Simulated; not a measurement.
This script for a single point in a Gaussian basis of CH6B2OSSi, SMILES OC1(S)BB1[SiH3] with the program through its Python package holds a mistake.

The script, `energy_ch6b2ossi.py`:
```python
import dft as az
import numpy as np

BASIS = "def2-SVP"
FUNCTIONAL = "cam_b3lyp"

GEOMETRY = """
O    -1.72180   -1.23950    0.07630
C    -0.75630   -0.57910    0.79640
S     0.12500   -1.61300    1.96550
B    -1.04730    0.84070    1.30450
B     0.05360    0.49640    0.02820
Si    1.20740    1.08760   -1.40310
H    -1.30020   -1.89740   -0.47070
H     0.76870   -2.37890    0.95100
H    -1.75810    1.57670    2.02210
H     1.73640    2.41420   -1.08520
H     0.42820    1.10690   -2.63320
H     2.34140    0.13020   -1.51790
"""

system = az.Crystal.molecule()
for line in GEOMETRY.strip().splitlines():
    symbol, *xyz = line.split()
    system = system.atom(symbol, [float(v) for v in xyz])

calculation = (
    system.calculation()
    .basis(gaussian=BASIS)
    .functional(FUNCTIONAL)
    .forces()
)
data = calculation.session().plan(threads=1).execute().report()

print("reference energy %16.6f eV" % data["reference_energy_ev"])
print("total energy     %16.6f eV" % data["free_energy_ev"])
print("occupied orbitals outside the frozen core (up, down):", data["n_occupied"], " frozen:", data["n_frozen"], " virtual:", data["n_virtual"])

state = data["mean_field"]["state"]
print(f"mean field: {state['energy']['hartree']:.7f} Ha, <S^2> = {abs(state['spin_squared']):.4f}, stability: {state.get('stability', {}).get('kind')}")

symbols = [site.symbol for site in system.cartesian_sites]
forces = np.array(data["forces_ev_ang"])
print("largest force", round(float(np.linalg.norm(forces, axis=1).max()), 4), "eV/A, rms", round(float(np.sqrt((forces ** 2).mean())), 4))

charges = data["charge_distribution"]
print("dipole moment", round(4.803205 * float(np.linalg.norm(charges["dipole_moment_e_ang"])), 3), "D")
print("Mulliken:", [(s, round(q, 3)) for s, q in zip(symbols, charges["mulliken_charges_e"])])
```

Running `python energy_ch6b2ossi.py` prints:
```text
Traceback (most recent call last):
  File "energy_ch6b2ossi.py", line 33, in <module>
    data = calculation.session().plan(threads=1).execute().report()
TypeError: 'dict' object is not callable
```

What is wrong, and how is it mended?

The fault: report is a dict, not a method. Mended:

```diff
--- before
+++ after
@@ -32,3 +32,3 @@
 )
-data = calculation.session().plan(threads=1).execute().report()
+data = calculation.session().plan(threads=1).execute().report
```

With that change:

Running `python energy_ch6b2ossi.py` prints:
```text
reference energy    -23231.879797 eV
total energy        -23231.879797 eV
occupied orbitals outside the frozen core (up, down): [30, 30]  frozen: 0  virtual: [92, 92]
mean field: -853.7558354 Ha, <S^2> = 0.0000, stability: minimum
largest force 1.628 eV/A, rms 0.6513
dipole moment 1.743 D
Mulliken: [('O', -0.241), ('C', 0.015), ('S', 0.005), ('B', 0.047), ('B', -0.043), ('Si', 0.224), ('H', 0.16), ('H', 0.055), ('H', 0.009), ('H', -0.072), ('H', -0.073), ('H', -0.086)]
```

Total energies depend on the basis set; only differences at equal settings carry meaning. The geometry is a force-field or estimated start, not a minimum of this method, and the basis set is short of its limit. Hardware and time: 8.6 s on 1 thread of Arm Neoverse V2, on a shared host, peak memory 0.39 GiB.
